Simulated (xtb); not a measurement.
# GFN1-xTB run of C4H6Se (SMILES [SeH]CC1=CC1)

Aim: a geometry optimisation of C4H6Se. 

Program for the calculation: xtb 6.7.1.

9 further runs of the same task are left out: 9 set aside as unsound or not needed.

## 1. Starting point

C4H6Se: 11 atoms, total charge 0, spin state singlet. As SMILES, `[SeH]CC1=CC1`. The shape comes from GFN2-xTB, which is rough for such elements, and wasn't checked as a minimum. This is one conformer, not always the lowest. The run starts from this shape.

Bond lengths: Se1–C2 2.004 Å, C2–C3 1.450 Å, C3–C4 1.302 Å, C3–C5 1.501 Å, C4–C5 1.502 Å, Se1–H6 1.446 Å, C2–H7 1.091 Å, C2–H8 1.092 Å, C4–H9 1.061 Å, C5–H10 1.085 Å, C5–H11 1.085 Å. Some angles: Se1–C2–C3 110.9°, C2–C3–C4 152.0°, C2–C3–C5 143.5°, C4–C3–C5 64.4°, C3–C4–C5 64.2°, C3–C5–C4 51.4°, Se1–C2–H7 107.1°, Se1–C2–H8 103.5°, C3–C2–H7 112.6°, C3–C2–H8 111.8°.

## 2. A geometry optimisation at GFN1-xTB

coord

```
$coord
     -4.057430962184     -2.438408104911     -0.375167327522  se
     -0.486509990785     -2.322756866084      0.882086360453  c
      0.686405220248      0.078385839649      0.275597658015  c
      1.532945832296      2.303179303433      0.901134799789  c
      1.623652686278      1.682593244106     -1.867710815274  c
     -4.852930071606     -0.210099750536      0.993617996328  h
     -0.544222226631     -2.686359069723      2.911312067598  h
      0.421503412098     -3.891513008442     -0.105087669790  h
      1.985043910352      3.687290306154      2.280710459811  h
      0.274803973043      2.558141152167     -3.139061860138  h
      3.416738216891      1.239546954187     -2.757450566531  h
$end
```

On the command line:

```console
xtb coord -u 0 --gfn 1 --opt vtight | tee xtb.out
```

Standard output:

```text
* xtb version 6.7.1
[...]
          :  # basis functions                  38          :
[...]
          :  # electrons                        28          :
[...]
          :  Hamiltonian                  GFN1-xTB          :
[...]
          :  net charge                          0          :
          :  unpaired electrons                  0          :
[...]
   *** convergence criteria satisfied after 10 iterations ***
[...]
   *** GEOMETRY OPTIMIZATION CONVERGED AFTER 14 ITERATIONS ***
[...]
   *** convergence criteria satisfied after 3 iterations ***
[...]
         ::                     SUMMARY                     ::
         :::::::::::::::::::::::::::::::::::::::::::::::::::::
         :: total energy             -14.939640443586 Eh    ::
         :: gradient norm              0.000027078330 Eh/a0 ::
         :: HOMO-LUMO gap              3.915868223054 eV    ::
         ::.................................................::
         :: SCC energy               -15.139221267382 Eh    ::
         :: -> electrostatic           0.001099469965 Eh    ::
         :: repulsion energy           0.203634215338 Eh    ::
         :: dispersion energy         -0.004053391542 Eh    ::
         :: halogen bond corr.         0.000000000000 Eh    ::
         :: add. restraining           0.000000000000 Eh    ::
         :: total charge               0.000000000000 e     ::
         :::::::::::::::::::::::::::::::::::::::::::::::::::::
[...]
        14        2.0000           -0.3859371             -10.5019 (HOMO)
        15                         -0.2420315              -6.5860 (LUMO)
[...]
     #   Z sym  total        # sym  WBO       # sym  WBO       # sym  WBO
 ---------------------------------------------------------------------------
     1  34 se   1.985 --     6 h    0.991     2 c    0.918
     2   6 c    3.993 --     3 c    1.069     7 h    0.985     8 h    0.979
                             1 se   0.918
     3   6 c    3.955 --     4 c    1.900     2 c    1.069     5 c    0.945
     4   6 c    3.958 --     3 c    1.900     9 h    0.974     5 c    0.954
     5   6 c    3.915 --    11 h    0.981    10 h    0.981     4 c    0.954
                             3 c    0.945
     6   1 h    1.006 --     1 se   0.991
     7   1 h    1.014 --     2 c    0.985
     8   1 h    1.012 --     2 c    0.979
     9   1 h    0.999 --     4 c    0.974
    10   1 h    1.012 --     5 c    0.981
    11   1 h    1.013 --     5 c    0.981
[...]
          | TOTAL ENERGY              -14.939640443586 Eh   |
          | GRADIENT NORM               0.000027078330 Eh/α |
          | HOMO-LUMO GAP               3.915868223054 eV   |
           -------------------------------------------------
[...]
```

Standard error:

```text
normal termination of xtb
```

Wall time 0.19 s (1 thread of Intel Xeon at 2.70GHz, shared host).

The path in brief:

| step | energy from the first frame kept (eV) |
| --- | --- |
| 0 | 0.0000 |
| 1 | -0.0174 |
| 2 | -0.0194 |
| 3 | -0.0200 |
| 4 | -0.0203 |
| 5 | -0.0205 |
| 6 | -0.0206 |
| 7 | -0.0206 |
| 8 | -0.0207 |
| 9 | -0.0207 |
| 10 | -0.0208 |
| 11 | -0.0208 |
| 12 | -0.0208 |
| 13 | -0.0208 |

After the run. Bond lengths: Se1–C2 1.965 Å, C2–C3 1.459 Å, C3–C4 1.304 Å, C3–C5 1.499 Å, C4–C5 1.501 Å, Se1–H6 1.449 Å, C2–H7 1.089 Å, C2–H8 1.088 Å, C4–H9 1.068 Å, C5–H10 1.090 Å, C5–H11 1.089 Å. Some angles: Se1–C2–C3 110.2°, C2–C3–C4 152.2°, C2–C3–C5 143.1°, C4–C3–C5 64.3°, C3–C4–C5 64.1°, C3–C5–C4 51.5°, Se1–C2–H7 110.4°, Se1–C2–H8 104.4°, C3–C2–H7 111.2°, C3–C2–H8 111.2°.

## 3. Results

At GFN1-xTB:

| quantity | value |
| --- | --- |
| total energy at the end | -14.93964 Eh |
| dipole moment | 0.86 D |
| HOMO energy | -10.50 eV |
| LUMO energy | -6.59 eV |
| HOMO–LUMO gap | 3.92 eV |
| dispersion energy | -10.64 kJ/mol |

**Reading.** At the final geometry: Bond lengths: Se1–C2 1.965 Å, C2–C3 1.459 Å, C3–C4 1.304 Å, C3–C5 1.499 Å, C4–C5 1.501 Å, Se1–H6 1.449 Å, C2–H7 1.089 Å, C2–H8 1.088 Å, C4–H9 1.068 Å, C5–H10 1.090 Å, C5–H11 1.089 Å. Some angles: Se1–C2–C3 110.2°, C2–C3–C4 152.2°, C2–C3–C5 143.1°, C4–C3–C5 64.3°, C3–C4–C5 64.1°, C3–C5–C4 51.5°, Se1–C2–H7 110.4°, Se1–C2–H8 104.4°, C3–C2–H7 111.2°, C3–C2–H8 111.2°. The optimisation took 14 steps and changed the energy by -0.021 eV. Mulliken charges run from -0.07 on C4 to +0.05 on H6.
